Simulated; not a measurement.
# MoCl4O (SMILES O=[Mo](Cl)(Cl)(Cl)Cl): levels of theory compared

Wanted: a comparison of 3 runs (r2SCAN/def2-SVP, CCSD/def2-SVP, CCSD(T)/def2-SVP) of MoCl4O. 

The results are computed with an electronic-structure code.

14 further runs of the same task are left out: 12 that didn't finish, 2 set aside as unsound or not needed. Runs told in other sessions of the task aren't counted.

**1. Starting point**

The species is MoCl4O (6 atoms), meant as a singlet with charge 0. As SMILES, `O=[Mo](Cl)(Cl)(Cl)Cl`. Geometry: relaxed at PBE0-D4/def2-TZVP.

Bond lengths: O1–Mo2 1.667 Å, Mo2–Cl3 2.233 Å, Mo2–Cl4 2.233 Å, Mo2–Cl5 2.374 Å, Mo2–Cl6 2.233 Å. Angles: O1–Mo2–Cl3 92.8°, O1–Mo2–Cl4 92.8°, O1–Mo2–Cl5 179.9°, O1–Mo2–Cl6 92.7°, Cl3–Mo2–Cl4 119.7°, Cl3–Mo2–Cl5 87.3°, Cl3–Mo2–Cl6 119.8°, Cl4–Mo2–Cl5 87.3°, Cl4–Mo2–Cl6 119.8°, Cl5–Mo2–Cl6 87.2°.

**2. A single-point energy at r2SCAN/def2-SVP (core potential) (run 1)**

Input file job.yaml:

```yaml
crystal:
  periodic: [false, false, false]
  atoms:
    - {symbol: O, position_ang: [-0.647300, -1.552840, 0.739910]}
    - {symbol: Mo, position_ang: [-0.060260, -0.144860, 0.068810]}
    - {symbol: Cl, position_ang: [2.064980, -0.754570, 0.382320]}
    - {symbol: Cl, position_ang: [-1.047850, -0.541190, -1.894310]}
    - {symbol: Cl, position_ang: [0.775250, 1.861870, -0.884910]}
    - {symbol: Cl, position_ang: [-1.084830, 1.131590, 1.588170]}
basis:
  gaussian:
    orbitals: def2-SVP
magnetization:
  spin_polarized: false
hamiltonian:
  xc: {name: r2SCAN}
accuracy: high
output:
  orbitals: {seedname: orbitals}
```

On the command line:

```bash
dft run job.yaml --threads 1 --pin off --max-ram 3480MiB --events-out events.jsonl --progress --plain --runs-dir runs
```

What it wrote:

```text
Warning: RAYON_NUM_THREADS=1 ignored (pool sized by the plan → 1); use --threads N
Functional definition: r2SCAN
  name "r2SCAN"
  parameter k0 = 0.174
  parameter k1 = 0.065
  parameter a1 = 4.9479
  exchange = r2scan_x(k0 = k0, k1 = k1, a1 = a1)
  correlation = r2scan_c
2434 factors; integrals over basis functions are off by at most 5.9e-9 eV
mean field evaluation 1: about -53969.8090 eV, gradient 6.8e1 eV
mean field evaluation 2: about -53722.3471 eV, gradient 2.6e2 eV
mean field evaluation 4: about -53939.1058 eV, gradient 1.3e2 eV
mean field evaluation 8: about -53978.6934 eV, gradient 8.7e-1 eV
mean field evaluation 16: about -53978.6873 eV, gradient 8.3e-4 eV
mean field -53978.68733663 eV, -1983.6801715529 hartree, gradient 3.3e-8 eV, S^2 0.000000; 0 other end points of the search recorded, 0 dependent functions left out
reference -53978.68733829 eV, -1983.6801716137 hartree; 45, 45 occupied and 72, 72 virtual orbitals, 2434 factors
Total energy: -53978.68733829 eV, -1983.6801716137 hartree
```

Wall time 47 s (1 thread of Arm Neoverse V2, shared host); peak memory 0.48 GiB.

**3. The energy at CCSD/def2-SVP (core potential) (run 2)**

Input file run.yaml:

```yaml
crystal:
  periodic: [false, false, false]
  atoms:
    - {symbol: O, position_ang: [-0.647300, -1.552840, 0.739910]}
    - {symbol: Mo, position_ang: [-0.060260, -0.144860, 0.068810]}
    - {symbol: Cl, position_ang: [2.064980, -0.754570, 0.382320]}
    - {symbol: Cl, position_ang: [-1.047850, -0.541190, -1.894310]}
    - {symbol: Cl, position_ang: [0.775250, 1.861870, -0.884910]}
    - {symbol: Cl, position_ang: [-1.084830, 1.131590, 1.588170]}
basis:
  gaussian:
    orbitals: def2-SVP
correlation:
  method: ccsd
  frozen_orbitals: {Cl: 5, Mo: 0, O: 1}
accuracy: high
scf:
  omitted_lower_state_checks: [cluster_reference, increment]
```

On the command line:

```bash
dft run run.yaml --threads 1 --pin off --max-ram 3480MiB --events-out events.jsonl --progress --plain --runs-dir runs
```

What it wrote:

```text
Warning: RAYON_NUM_THREADS=1 ignored (pool sized by the plan → 1); use --threads N
Functional definition: HF
  name "HF"
  exchange = exact_x
  correlation = 0
these checks for a lower state are left out or cut short: cluster_reference, increment
2434 factors; integrals over basis functions are off by at most 5.9e-9 eV
mean field evaluation 1: about -53859.2167 eV, gradient 7.5e1 eV
mean field evaluation 2: about -53859.7953 eV, gradient 7.6e1 eV
mean field evaluation 4: about -53872.5908 eV, gradient 1.0e1 eV
mean field evaluation 8: about -53872.9245 eV, gradient 1.2e0 eV
mean field evaluation 16: about -53872.9366 eV, gradient 2.3e-8 eV
mean field -53872.93662177 eV, -1979.7939044620 hartree, gradient 4.4e-8 eV, S^2 0.000000; 0 other end points of the search recorded, 0 dependent functions left out; unrestricted orbitals would lower it
21 core orbitals not correlated: weight in the atoms' cores, before any rotation towards them, 1.000 or more for the frozen orbitals, at most 0.000 for the correlated occupied ones
reference -53872.93662177 eV, -1979.7939044620 hartree; 24, 24 occupied and 72, 72 virtual orbitals, 2434 factors
second order -33.21347434 eV of doubles, -0.00000000 eV of singles
cycle   1  -28.93125987 eV  change     4.3e0 eV  update   3.8e-1
cycle   2  -31.23859209 eV  change    -2.3e0 eV  update   3.3e-1
cycle   3  -31.60813062 eV  change   -3.7e-1 eV  update   4.8e-2
cycle   4  -31.64619484 eV  change   -3.8e-2 eV  update   2.6e-2
cycle   5  -31.61721584 eV  change    2.9e-2 eV  update   9.4e-3
cycle   6  -31.62746572 eV  change   -1.0e-2 eV  update   4.7e-3
cycle   7  -31.62502193 eV  change    2.4e-3 eV  update   2.0e-3
cycle   8  -31.62223911 eV  change    2.8e-3 eV  update   1.6e-3
cycle   9  -31.62279458 eV  change   -5.6e-4 eV  update   5.8e-4
cycle  10  -31.62326328 eV  change   -4.7e-4 eV  update   3.1e-4
cycle  11  -31.62329338 eV  change   -3.0e-5 eV  update   1.4e-4
cycle  12  -31.62304790 eV  change    2.5e-4 eV  update   8.6e-5
cycle  13  -31.62320851 eV  change   -1.6e-4 eV  update   3.5e-5
cycle  14  -31.62314322 eV  change    6.5e-5 eV  update   2.5e-5
cycle  15  -31.62312847 eV  change    1.5e-5 eV  update   1.2e-5
cycle  16  -31.62314169 eV  change   -1.3e-5 eV  update   6.3e-6
cycle  17  -31.62314917 eV  change   -7.5e-6 eV  update   2.9e-6
cycle  18  -31.62314281 eV  change    6.4e-6 eV  update   1.3e-6
cycle  19  -31.62314376 eV  change   -9.5e-7 eV  update   7.2e-7
cycle  20  -31.62314384 eV  change   -7.6e-8 eV  update   3.8e-7
cycle  21  -31.62314365 eV  change    1.9e-7 eV  update   2.0e-7
cycle  22  -31.62314370 eV  change   -5.0e-8 eV  update   9.3e-8
cycle  23  -31.62314383 eV  change   -1.3e-7 eV  update   2.6e-7
cycle  24  -31.62314389 eV  change   -6.0e-8 eV  update   1.2e-7
cycle  25  -31.62314390 eV  change   -7.4e-9 eV  update   4.8e-8
cycle  26  -31.62314392 eV  change   -1.9e-8 eV  update   2.9e-8
cycle  27  -31.62314390 eV  change    1.5e-8 eV  update   1.4e-8
cycle  28  -31.62314391 eV  change   -1.2e-8 eV  update   7.5e-9
cycle  29  -31.62314391 eV  change    8.9e-9 eV  update   3.4e-9
cycle  30  -31.62314391 eV  change  -9.6e-10 eV  update   2.2e-9
Total energy: -53904.55976567 eV, -1980.9560335656 hartree
Checks for a lower state left out: cluster_reference, increment
```

Wall time 1.9 min (1 thread of Arm Neoverse V2, shared host); peak memory 0.98 GiB.

**4. A single-point energy at CCSD(T)/def2-SVP (core potential) (run 3)**

Input file input.yaml:

```yaml
crystal:
  periodic: [false, false, false]
  atoms:
    - {symbol: O, position_ang: [-0.647300, -1.552840, 0.739910]}
    - {symbol: Mo, position_ang: [-0.060260, -0.144860, 0.068810]}
    - {symbol: Cl, position_ang: [2.064980, -0.754570, 0.382320]}
    - {symbol: Cl, position_ang: [-1.047850, -0.541190, -1.894310]}
    - {symbol: Cl, position_ang: [0.775250, 1.861870, -0.884910]}
    - {symbol: Cl, position_ang: [-1.084830, 1.131590, 1.588170]}
basis:
  gaussian:
    orbitals: def2-SVP
correlation:
  method: ccsd_t
  frozen_orbitals: {Cl: 5, Mo: 0, O: 1}
accuracy: high
scf:
  omitted_lower_state_checks: [cluster_reference, increment]
```

On the command line:

```bash
dft run input.yaml --threads 1 --pin off --max-ram 3480MiB --events-out events.jsonl --progress --plain --runs-dir runs
```

What it wrote:

```text
Warning: RAYON_NUM_THREADS=1 ignored (pool sized by the plan → 1); use --threads N
Functional definition: HF
  name "HF"
  exchange = exact_x
  correlation = 0
these checks for a lower state are left out or cut short: cluster_reference, increment
2434 factors; integrals over basis functions are off by at most 5.9e-9 eV
mean field evaluation 1: about -53859.2167 eV, gradient 7.5e1 eV
mean field evaluation 2: about -53859.7953 eV, gradient 7.6e1 eV
mean field evaluation 4: about -53872.5908 eV, gradient 1.0e1 eV
mean field evaluation 8: about -53872.9245 eV, gradient 1.2e0 eV
mean field evaluation 16: about -53872.9366 eV, gradient 2.3e-8 eV
mean field -53872.93662177 eV, -1979.7939044620 hartree, gradient 4.4e-8 eV, S^2 0.000000; 0 other end points of the search recorded, 0 dependent functions left out; unrestricted orbitals would lower it
21 core orbitals not correlated: weight in the atoms' cores, before any rotation towards them, 1.000 or more for the frozen orbitals, at most 0.000 for the correlated occupied ones
reference -53872.93662177 eV, -1979.7939044620 hartree; 24, 24 occupied and 72, 72 virtual orbitals, 2434 factors
second order -33.21347434 eV of doubles, -0.00000000 eV of singles
cycle   1  -28.93125987 eV  change     4.3e0 eV  update   3.8e-1
cycle   2  -31.23859209 eV  change    -2.3e0 eV  update   3.3e-1
cycle   3  -31.60813062 eV  change   -3.7e-1 eV  update   4.8e-2
cycle   4  -31.64619484 eV  change   -3.8e-2 eV  update   2.6e-2
cycle   5  -31.61721584 eV  change    2.9e-2 eV  update   9.4e-3
cycle   6  -31.62746572 eV  change   -1.0e-2 eV  update   4.7e-3
cycle   7  -31.62502193 eV  change    2.4e-3 eV  update   2.0e-3
cycle   8  -31.62223911 eV  change    2.8e-3 eV  update   1.6e-3
cycle   9  -31.62279458 eV  change   -5.6e-4 eV  update   5.8e-4
cycle  10  -31.62326328 eV  change   -4.7e-4 eV  update   3.1e-4
cycle  11  -31.62329338 eV  change   -3.0e-5 eV  update   1.4e-4
cycle  12  -31.62304790 eV  change    2.5e-4 eV  update   8.6e-5
cycle  13  -31.62320851 eV  change   -1.6e-4 eV  update   3.5e-5
cycle  14  -31.62314322 eV  change    6.5e-5 eV  update   2.5e-5
cycle  15  -31.62312847 eV  change    1.5e-5 eV  update   1.2e-5
cycle  16  -31.62314169 eV  change   -1.3e-5 eV  update   6.3e-6
cycle  17  -31.62314917 eV  change   -7.5e-6 eV  update   2.9e-6
cycle  18  -31.62314281 eV  change    6.4e-6 eV  update   1.3e-6
cycle  19  -31.62314376 eV  change   -9.5e-7 eV  update   7.2e-7
cycle  20  -31.62314384 eV  change   -7.6e-8 eV  update   3.8e-7
cycle  21  -31.62314365 eV  change    1.9e-7 eV  update   2.0e-7
cycle  22  -31.62314370 eV  change   -5.0e-8 eV  update   9.3e-8
cycle  23  -31.62314383 eV  change   -1.3e-7 eV  update   2.6e-7
cycle  24  -31.62314389 eV  change   -6.0e-8 eV  update   1.2e-7
cycle  25  -31.62314390 eV  change   -7.4e-9 eV  update   4.8e-8
cycle  26  -31.62314392 eV  change   -1.9e-8 eV  update   2.9e-8
cycle  27  -31.62314390 eV  change    1.5e-8 eV  update   1.4e-8
cycle  28  -31.62314391 eV  change   -1.2e-8 eV  update   7.5e-9
cycle  29  -31.62314391 eV  change    8.9e-9 eV  update   3.4e-9
cycle  30  -31.62314391 eV  change  -9.6e-10 eV  update   2.2e-9
perturbative correction -1.74437202 eV, -0.0641044894 hartree
Total energy: -53906.30413769 eV, -1981.0201380550 hartree
Checks for a lower state left out: cluster_reference, increment
```

It took 2.8 min on 1 thread of Arm Neoverse V2, shared host; peak memory 0.98 GiB.

**5. Overview of the runs**

| run | level | frozen core orbitals | energy (Eh) | wall time |
| --- | --- | --- | --- | --- |
| 1 | r2SCAN/def2-SVP (core potential) | – | -1983.680172 | 47 s |
| 2 | CCSD/def2-SVP (core potential) | 21 | -1980.956034 | 1.9 min |
| 3 | CCSD(T)/def2-SVP (core potential) | 21 | -1981.020138 | 2.8 min |

**6. What came out**

```
                                           quantity           value
                                run 3: total energy  -1981.02014 Eh
run 3: correlation energy (21 core orbitals frozen)     -1226.2 mEh
                              run 3: (T) correction      -64.10 mEh
                               run 3: T1 diagnostic           0.022
```

In words: In runs 2, 3 the log says that unrestricted orbitals would lower the reference, so the values rest on an unstable closed-shell determinant (other closed-shell runs at this shape may share the fault). All runs together took 5.5 min, the longest 2.8 min.
